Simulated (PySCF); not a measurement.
# One shape, several levels: C2BrF5 (bromopentafluoroethane)

Aim: a comparison of 6 runs (BLYP/def2-SVP, CAM-B3LYP/def2-SVP, PBE/def2-SVP, TPSS/def2-SVP, revPBE/def2-SVP, wB97M-V/def2-SVP) of C2BrF5 (bromopentafluoroethane). 

The results are computed with PySCF 2.14.0.

**1. The structure to begin with**

C2BrF5: 8 atoms, total charge 0, spin state singlet. As SMILES, `FC(F)(F)C(F)(F)Br`. Geometry: relaxed at PBE0-D4/def2-TZVP.

Bond lengths: F1–C2 1.324 Å, C2–F3 1.324 Å, C2–F4 1.328 Å, C2–C5 1.551 Å, C5–F6 1.329 Å, C5–F7 1.329 Å, C5–Br8 1.929 Å. Some angles: F1–C2–F3 109.4°, F1–C2–F4 108.8°, F1–C2–C5 110.5°, F3–C2–F4 108.8°, F3–C2–C5 110.5°, F4–C2–C5 108.8°, C2–C5–F6 108.6°, C2–C5–F7 108.6°, C2–C5–Br8 111.2°, F6–C5–F7 108.7°.

**2. The energy at BLYP/def2-SVP (run 1)**

input.xyz

```xyz
8

F      0.203050    -1.582400    -0.721790
C     -0.207610    -0.324150    -0.702560
F     -1.526840    -0.291150    -0.806330
F      0.319310     0.313740    -1.741600
C      0.253200     0.378600     0.600720
F     -0.148650     1.645320     0.564100
F      1.581560     0.354600     0.648330
Br    -0.474030    -0.494550     2.159120
```

input.py

```python
# bromopentafluoroethane
from pyscf import gto, dft

mol = gto.M(
    atom='input.xyz',
    verbose=3,
    basis='def2-svp',
    spin=0,
    max_memory=1860,
)

calc0 = dft.RKS(mol)
calc0.xc = 'blyp'
calc0.grids.level = 5
calc0.conv_tol = 1e-10
calc0.kernel()
if not calc0.converged:
    calc0 = calc0.newton().run(calc0.mo_coeff, calc0.mo_occ)

e_tot = calc0.e_tot
print('E(%s) = %.9f' % ('BLYP', e_tot))
```

Run with:

```console
$ OMP_NUM_THREADS=1 python input.py
```

Log:

```text
converged SCF energy = -3148.78309048089
E(BLYP) = -3148.783090481
```

Wall time 47 s (1 thread of Intel Xeon at 2.70GHz, shared host); peak memory 0.81 GiB.

**3. A single-point energy at CAM-B3LYP/def2-SVP (run 2)**

calc.py

```python
# bromopentafluoroethane
from pyscf import gto, dft

mol = gto.M(
    atom='''
F      0.203050    -1.582400    -0.721790
C     -0.207610    -0.324150    -0.702560
F     -1.526840    -0.291150    -0.806330
F      0.319310     0.313740    -1.741600
C      0.253200     0.378600     0.600720
F     -0.148650     1.645320     0.564100
F      1.581560     0.354600     0.648330
Br    -0.474030    -0.494550     2.159120
''',
    max_memory=1860,
    basis='def2-svp',
    charge=0,
    verbose=4,
)

mf = dft.RKS(mol, xc='cam-b3lyp')
mf.grids.level = 5
mf.conv_tol = 1e-10
mf.kernel()
if not mf.converged:
    mf = mf.newton().run(mf.mo_coeff, mf.mo_occ)

e_final = mf.e_tot
print('Final energy', e_final)
```

Run with:

```console
$ OMP_NUM_THREADS=1 python calc.py
```

Log:

```text
PySCF version 2.14.0

[... 80 lines left out ...]
converged SCF energy = -3148.80388843127
Final energy -3148.8038884312728
```

It took 63 s on 1 thread of Intel Xeon at 2.70GHz, shared host; peak memory 0.81 GiB.

**4. A single-point energy at PBE/def2-SVP (run 3)**

input.py

```python
from pyscf import gto, dft

mol = gto.M(
    atom='''
F    0.203050  -1.582400  -0.721790
C   -0.207610  -0.324150  -0.702560
F   -1.526840  -0.291150  -0.806330
F    0.319310   0.313740  -1.741600
C    0.253200   0.378600   0.600720
F   -0.148650   1.645320   0.564100
F    1.581560   0.354600   0.648330
Br  -0.474030  -0.494550   2.159120
''',
    max_memory=1860,
    basis='def2-svp',
    verbose=4,
    spin=0,
)

myscf = dft.RKS(mol, xc='pbe')
myscf.grids.level = 5
myscf.conv_tol = 1e-10
myscf.kernel()
if not myscf.converged:
    myscf = myscf.newton().run(myscf.mo_coeff, myscf.mo_occ)

etot = myscf.e_tot
print('E(%s) = %.9f' % ('PBE', etot))
```

Run with:

```console
$ OMP_NUM_THREADS=1 python input.py
```

Log:

```text
PySCF version 2.14.0

[... 83 lines left out ...]
converged SCF energy = -3147.89353621036
E(PBE) = -3147.893536210
```

Run time: 56 s. Hardware: 1 thread of Intel Xeon at 2.70GHz, shared host; peak memory 0.81 GiB.

Runs 4 to 5 aren't shown in full; the table further down has their settings and results.

**5. A single-point energy at wB97M-V/def2-SVP (run 6)**

run.py

```python
# bromopentafluoroethane
from pyscf import gto, dft

molecule = gto.M(
    atom='''
F      0.203050    -1.582400    -0.721790
C     -0.207610    -0.324150    -0.702560
F     -1.526840    -0.291150    -0.806330
F      0.319310     0.313740    -1.741600
C      0.253200     0.378600     0.600720
F     -0.148650     1.645320     0.564100
F      1.581560     0.354600     0.648330
Br    -0.474030    -0.494550     2.159120
''',
    verbose=4,
    basis='def2-svp',
    max_memory=1860,
    charge=0,
)

ks = dft.RKS(molecule)
ks.xc = 'wb97m-v'
ks.grids.level = 5
ks.nlcgrids.level = 1
ks.conv_tol = 1e-10
ks.kernel()
if not ks.converged:
    ks = ks.newton().run(ks.mo_coeff, ks.mo_occ)

energy = ks.e_tot
print(f'total energy: {energy:.8f} hartree')
```

Run with:

```console
$ OMP_NUM_THREADS=1 python run.py
```

Log:

```text
PySCF version 2.14.0

[... 90 lines left out ...]
converged SCF energy = -3148.5488726909
total energy: -3148.54887269 hartree
```

It took 3.1 min on 1 thread of Intel Xeon at 2.70GHz, shared host; peak memory 0.81 GiB.

**6. Overview of the runs**

| run | level | nlc grid | energy (Eh) | dipole moment (D) | HOMO energy (eV) | LUMO energy (eV) | wall time |
| --- | --- | --- | --- | --- | --- | --- | --- |
| 1 | BLYP/def2-SVP | – | -3148.783090 | 0.33 | -7.36 | -1.49 | 47 s |
| 2 | CAM-B3LYP/def2-SVP | – | -3148.803888 | 0.56 | -10.47 | 0.51 | 63 s |
| 3 | PBE/def2-SVP | – | -3147.893536 | 0.27 | -7.59 | -1.64 | 56 s |
| 4 | TPSS/def2-SVP | – | -3148.777194 | 0.29 | -7.79 | -1.62 | 85 s |
| 5 | revPBE/def2-SVP | – | -3148.414552 | 0.24 | -7.54 | -1.56 | 50 s |
| 6 | wB97M-V/def2-SVP | 1 | -3148.548873 | 0.53 | -11.42 | 1.56 | 3.1 min |

**7. Results**

```
            quantity           value
 run 6: total energy  -3148.54887 Eh
run 6: dipole moment          0.53 D
  run 6: HOMO energy       -11.42 eV
  run 6: LUMO energy         1.56 eV
run 6: HOMO–LUMO gap        12.99 eV
```

What this shows: The dipole moment (its size) runs from 0.24 D (revPBE/def2-SVP) to 0.56 D (CAM-B3LYP/def2-SVP). The HOMO–LUMO gap runs from 5.86 eV (BLYP/def2-SVP) to 12.99 eV (wB97M-V/def2-SVP). Totals of different functionals can't be ranked against each other. All runs together took 8.1 min, the longest 3.1 min.
